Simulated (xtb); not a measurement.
**GFN-FF (ALPB hexadecane) run of GaN2H9 (Ga(NH3)2H3)**

Wanted: an optimisation with harmonic vibrations of GaN2H9 (Ga(NH3)2H3). 

Program for the calculation: xtb 6.7.1.

4 further runs of the same task are left out: 2 that didn't finish, 2 set aside as unsound or not needed.

## Step 1: The system as given

GaN2H9: 12 atoms, total charge 0, spin state singlet. SMILES: `[H][Ga]([H])([H])(<-[NH3])<-[NH3]`. Geometry: a GFN1-xTB relaxation, a rough one for these elements and not checked as a minimum. The run starts from this shape.

Bond lengths: N2–H3 1.008 Å, N2–H4 1.008 Å, N2–H5 1.009 Å, N6–H7 1.008 Å, N6–H8 1.008 Å, N6–H9 1.008 Å, Ga1–H10 1.551 Å, Ga1–H11 1.551 Å, Ga1–H12 1.551 Å. Angles: H3–N2–H4 107.3°, H3–N2–H5 107.2°, H4–N2–H5 107.3°, H7–N6–H8 107.3°, H7–N6–H9 107.3°, H8–N6–H9 107.3°, H10–Ga1–H11 120.0°, H10–Ga1–H12 119.9°, H11–Ga1–H12 120.1°.

## Step 2: An optimisation with harmonic vibrations at GFN-FF (ALPB hexadecane)

File xcontrol:

```
$chrg 0
$spin 0
$end
```

File coord:

```
$coord angs
    -0.0013400    -0.0001300     0.0014600  Ga
    -0.0025600    -0.0164200     2.4577100  N
    -0.9392400     0.0327300     2.8280500  H
     0.5115500     0.7638600     2.8370600  H
     0.4187600    -0.8576600     2.8210800  H
     0.0022300     0.0169000    -2.4580800  N
    -0.9336400     0.0193900    -2.8335500  H
     0.4738100    -0.7907100    -2.8352200  H
     0.4716700     0.8332400    -2.8186100  H
     1.5493500    -0.0123700     0.0010300  H
    -0.7654900     1.3494100     0.0073100  H
    -0.7851100    -1.3382400    -0.0082400  H
$end
```

Run with:

```
$ xtb coord --ohess normal --input xcontrol --alpb hexadecane --gff --wbo -P 1 | tee out.txt
```

The program printed:

```text
* xtb version 6.7.1
[...]
      * Solvation model:               ALPB
        Solvent                        hexadecane
[...]
        Solvent mass                       8.6180E+01 g/mol
[...]
   *** GEOMETRY OPTIMIZATION CONVERGED AFTER 12 ITERATIONS ***
[...]
         ::                     SUMMARY                     ::
         :::::::::::::::::::::::::::::::::::::::::::::::::::::
         :: total energy              -1.355482313987 Eh    ::
         :: total w/o Gsolv           -1.348508281190 Eh    ::
         :: total w/o Gsasa/hb        -1.350392464797 Eh    ::
         :: gradient norm              0.000641281876 Eh/a0 ::
         ::.................................................::
         :: bond energy               -1.387874321972 Eh    ::
         :: angle energy               0.009101662240 Eh    ::
         :: torsion energy             0.000000078504 Eh    ::
         :: repulsion energy           0.062848381284 Eh    ::
         :: electrostat energy        -0.028426491373 Eh    ::
         :: dispersion energy         -0.004180117446 Eh    ::
         :: HB energy                 -0.000000768671 Eh    ::
         :: XB energy                  0.000000000000 Eh    ::
         :: bonded atm energy          0.000023296245 Eh    ::
         :: external energy            0.000000000000 Eh    ::
[...]
molecular dipole:
                 x           y           z       tot (Debye)
 q only:        0.000       0.000       0.000       0.001
           -------------------------------------------------
          |                Geometry Summary                 |
[...]
 projected vibrational frequencies (cm⁻¹)
eigval :       -0.00    -0.00    -0.00    -0.00    -0.00     0.00
eigval :      105.56   109.59   232.95   314.10   354.69   381.69
eigval :      410.55   428.51   461.52   462.49   503.95   505.70
eigval :      524.19   525.06   526.39  1261.13  1261.72  1493.67
eigval :     1511.61  1514.56  1529.19  1529.35  1529.82  1530.10
eigval :     3208.10  3212.40  3314.54  3314.66  3316.39  3316.62
 reduced masses (amu)
   1: 23.29   2: 17.45   3: 29.83   4: 41.71   5: 48.15   6:  9.33   7: 26.54   8: 26.53
[...]
         ::                  THERMODYNAMIC                  ::
         :::::::::::::::::::::::::::::::::::::::::::::::::::::
         :: total free energy          -1.293008497887 Eh   ::
         ::.................................................::
         :: total energy               -1.355482313736 Eh   ::
         :: zero point energy           0.090788466216 Eh   ::
         :: G(RRHO) w/o ZPVE           -0.028314650366 Eh   ::
         :: G(RRHO) contrib.            0.062473815849 Eh   ::
         :::::::::::::::::::::::::::::::::::::::::::::::::::::
[...]
          | TOTAL ENERGY               -1.355482313736 Eh   |
          | TOTAL ENTHALPY             -1.255836564924 Eh   |
          | TOTAL FREE ENERGY          -1.293008497887 Eh   |
          | GRADIENT NORM               0.000641284814 Eh/α |
[...]
[WARNING] Runtime exception occurred
-1- gfnff_setup: Could not read topology file.
########################################################################
[...]
```

Standard error:

```text
normal termination of xtb
```

It also wrote vibspectrum:

```text
$vibrational spectrum
#  mode     symmetry     wave number   IR intensity    selection rules
#                         cm**(-1)      (km*mol⁻¹)        IR
     1                      -0.00         0.00000          -
     2                      -0.00         0.00000          -
     3                      -0.00         0.00000          -
     4                      -0.00         0.00000          -
     5                      -0.00         0.00000          -
     6                       0.00         0.00000          -
     7        a            105.56         0.47347         YES
     8        a            109.59         0.45320         YES
     9        a            232.95         0.00007         NO
    10        a            314.10         0.00133         NO
    11        a            354.69         0.00000         NO
    12        a            381.69         0.01227         YES
    13        a            410.55         0.00024         NO
    14        a            428.51         0.97700         YES
    15        a            461.52         0.00217         NO
    16        a            462.49         0.00602         NO
    17        a            503.95        18.95959         YES
    18        a            505.70        18.99024         YES
    19        a            524.19         0.06364         YES
    20        a            525.06         0.01157         YES
    21        a            526.39         0.63799         YES
    22        a           1261.13         1.37398         YES
    23        a           1261.72         6.68571         YES
    24        a           1493.67         0.00801         NO
    25        a           1511.61         0.52744         YES
    26        a           1514.56         0.48344         YES
    27        a           1529.19         0.75693         YES
    28        a           1529.35        12.43981         YES
    29        a           1529.82        12.83342         YES
    30        a           1530.10         1.97438         YES
    31        a           3208.10       323.11959         YES
    32        a           3212.40        12.33455         YES
    33        a           3314.54         7.91258         YES
    34        a           3314.66         8.14876         YES
    35        a           3316.39         9.34096         YES
    36        a           3316.62         9.00358         YES
$end
```

Run time: 0.038 s. Hardware: 1 thread of Intel Xeon Platinum 8488C (Sapphire Rapids), shared host.

## Step 3: Outcome

At GFN-FF (ALPB hexadecane):

```
                           quantity          value
     steric energy (arbitrary zero)    -1.35548 Eh
dipole moment (from atomic charges)         0.00 D
                  dispersion energy  -10.97 kJ/mol
         solvent term in the energy   -18.3 kJ/mol
         lowest harmonic wavenumber       106 cm⁻¹
        highest harmonic wavenumber      3317 cm⁻¹
                  zero-point energy   238.4 kJ/mol
```

At the final geometry: Bond lengths: Ga1–N2 1.953 Å, Ga1–N6 1.952 Å, N2–H3 1.027 Å, N2–H4 1.027 Å, N2–H5 1.027 Å, N6–H7 1.027 Å, N6–H8 1.027 Å, N6–H9 1.027 Å, Ga1–H10 1.596 Å, Ga1–H11 1.596 Å, Ga1–H12 1.596 Å. Some angles: N2–Ga1–N6 179.9°, Ga1–N2–H3 112.7°, Ga1–N2–H4 112.8°, Ga1–N2–H5 112.8°, N2–Ga1–H10 89.9°, N2–Ga1–H11 90.0°, N2–Ga1–H12 90.0°, N6–Ga1–H10 90.0°, N6–Ga1–H11 90.0°, N6–Ga1–H12 90.0°. All 30 modes are real, so the shape is a minimum at this level.
